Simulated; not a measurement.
# Palladium, bcc: r²SCAN0 after r²SCAN

Aim: see what exact exchange does to the levels, and what it costs. Spin polarisation is left out. The cell comes from an earlier r²SCAN relaxation. Exact exchange is dear, so the k-mesh is coarse, and r²SCAN is run on the same mesh for comparison.

Method: DFT, plane waves (500 eV) with PBE-made PAW files, scalar-relativistic; functionals as named at each step.

**1. The structure to begin with**

It takes space group Im-3m (No. 229, cubic). Conventional cell: a = 3.112 Å, b = 3.112 Å, c = 3.112 Å, α = 90.00°, β = 90.00°, γ = 90.00°. Around Pd (site symmetry m-3m) lie 8 Pd at 2.69 Å.

Coordinates:

```xyz
1
Lattice="-1.5558 1.5558 1.5558 1.5558 -1.5558 1.5558 1.5558 1.5558 -1.5558" Properties=species:S:1:pos:R:3 pbc="T T T"
Pd    0.0000    0.0000    0.0000
```

**2. r²SCAN on the coarse mesh**

The run with r²SCAN.

Input file input.yaml:

```yaml
crystal:
  lattice:
    - [-1.5558210178, 1.5558210178, 1.5558210178]
    - [1.5558210178, -1.5558210178, 1.5558210178]
    - [1.5558210178, 1.5558210178, -1.5558210178]
  atoms:
    - { symbol: Pd, position: [0.0, 0.0, 0.0] }
hamiltonian:
  xc: r2scan
  pseudopotentials:
    kind: paw
    paw:
      Pd: "pseudopotentials/Pd.paw"
basis:
  ecutwfc: 500
  fft_grid_basis: typed
kpoints:
  mp_grid: { grid: [7, 7, 7], shift: [0, 0, 0] }
magnetization:
  spin_polarized: false
scf:
  occupations: { method: fermi_dirac, width: 0.1 }
```

Started as:

```bash
$ dft run input.yaml --threads 4 --pin off --max-ram 8192MiB --backend cpu --events-out ev --progress --plain --runs-dir out
```

What it wrote, shortened:

```text
Warning: RAYON_NUM_THREADS=4 ignored (pool sized by the plan → 4); use --threads N
[...]
Pseudopotentials: kind: paw
Pseudopotential: Pd, paw, valence charge 18, recommended cutoff 500 eV (meta_gga), <dir>
Functional definition: r2SCAN
[...]
Crystal: 1 atoms, lattice volume = 15.064 Å³
Basis set: ecut = 500 eV, 381 PW (Γ), exchange–correlation on 80×80×80 points (64 copies of the dense FFT grid, shifted against one another)
Bands: 13, of which v1, the nominal top of the filled ones, is band 9 counted from 1 (8 counted from 0)
Symmetry: 48 space group operations
Space group: Im-3m (ITA 229), of the structure as read, at distance tolerance 2.5e-5 Å
k-points: 20 of 343
[...]
SCF iter   1: F=—  HF=-6985.726466 eV  |F-HF|=—  |Δ(HF+E_count)|=         —  Δρ=2.27e-2  dr2=5.79e-2  dr2_τ=1.06e-2  ethr=1.77e-3  ⟨swp⟩=5.3  Hψ=1513  notcnv=0
[...]
SCF iter   7: F=-6985.730339 eV  HF=-6985.730339 eV  |F-HF|=9.09e-13  |Δ(HF+E_count)|=   9.29e-9  Δρ=1.27e-6  dr2=1.12e-10  dr2_τ=3.10e-11  ethr=9.80e-11  ⟨swp⟩=1.0  Hψ=704  notcnv=0
[...]
SCF converged after 7 iterations
Free energy (F): -6985.730339 eV
[...]
E sigma→0 (E₀):  -6985.707655 eV
Entropy (-TS):   -0.045367 eV (-45.367 meV/atom)
Fermi energy:    19.121460 eV
[...]
```

Run time: 0.39 s. Hardware: 4 threads of Arm Neoverse V2, shared host; peak memory 0.27 GiB.

**3. r²SCAN0, coarse mesh**

The run with r²SCAN0.

Edit input.yaml of step 2 so:

```diff
@@ -8,3 +8,3 @@
 hamiltonian:
-  xc: r2scan
+  xc: r2scan0
   pseudopotentials:
```

Started as:

```bash
$ dft run input.yaml --threads 4 --pin off --max-ram 8192MiB --backend cpu --events-out ev --progress --plain --runs-dir out
```

What it wrote, shortened:

```text
Warning: RAYON_NUM_THREADS=4 ignored (pool sized by the plan → 4); use --threads N
[...]
[... 2 set-up lines as earlier in the session ...]
Functional definition: r2SCAN0
[...]
Crystal: 1 atoms, lattice volume = 15.064 Å³
Basis set: ecut = 500 eV, 381 PW (Γ), exchange–correlation on 80×80×80 points (64 copies of the dense FFT grid, shifted against one another)
Bands: 13, of which v1, the nominal top of the filled ones, is band 9 counted from 1 (8 counted from 0)
[... 2 set-up lines as earlier in the session ...]
k-points: 20 of 343
[...]
SCF iter   1: F=—  HF=-6985.725950 eV  |F-HF|=—  |Δ(HF+E_count)|=         —  Δρ=2.19e-2  dr2=5.13e-2  dr2_τ=1.01e-2  ethr=1.77e-3  ⟨swp⟩=7.8  Hψ=1192  notcnv=0
[...]
Frozen-core exchange: fock
[...]
hybrid outer 1: dexx = +9.883e-3 eV, tail = 1.14e-2 eV
[...]
hybrid outer 3: dexx = +4.185e-5 eV, tail = 1.65e-7 eV, Δε = 6.56e-2 eV (about 2.17e-3 eV left of the loop's levels)
hybrid SCF converged: 3 outer / 14 inner (+8 warm-up), last move |dexx| = 4.19e-5 eV, tail = 1.65e-7 eV
Stability not checked: this state was not tested for a lower state beside it, because the functional holds exact exchange (a hybrid, or Hartree-Fock), whose exchange loop this test does not read (fock_operator; see scf.lower_state_search)
Free energy (F): -6984.443018 eV
Frozen-core exchange: fock
[...]
E sigma→0 (E₀):  -6984.436804 eV
Entropy (-TS):   -0.012429 eV (-12.429 meV/atom)
Fermi energy:    18.484971 eV
[...]
--- Band table (eV; the first three rows and the last of 20) ---
  k-point 0: bands = ["-71.7750", "-35.3258", "-35.3258", "-35.3258", "10.8779", "14.6219", "14.6219", "14.6219", "16.5458", "16.5458", "40.0228"]
[...]
  guard bands above this table: 2 of the run's 13 bands. The solve was not asked for them (output.publish_guard_bands: true or output.eigenvalues: true publishes all)
```

Wall time 3.6 s (4 threads of Arm Neoverse V2, shared host); peak memory 0.8 GiB.

**4. The functionals compared**

```csv
functional,gap on the mesh,Fermi energy (eV),SCF cycles,exchange loops,CPU time
r²SCAN,none (levels filled in part),19.121,7,-,0.92 s
r²SCAN0,none (levels filled in part),18.485,22,3,11 s
```

**5. Outcome**

| quantity | value |
| --- | --- |
| r²SCAN: gap | none (levels filled in part) |
| r²SCAN0: gap | none (levels filled in part) |
| r²SCAN0: SCF cycles, exchange loops | 22, 3 |
| r²SCAN0: CPU time over that of r²SCAN | 12 |

Both r²SCAN and r²SCAN0 leave levels filled in part. The hybrid took 12 times as much CPU time as r²SCAN on the same settings. The exchange operator of r²SCAN0 was renewed in 3 outer loops. Absolute energies differ from functional to functional, by eV per atom at times, and say nothing by themselves.
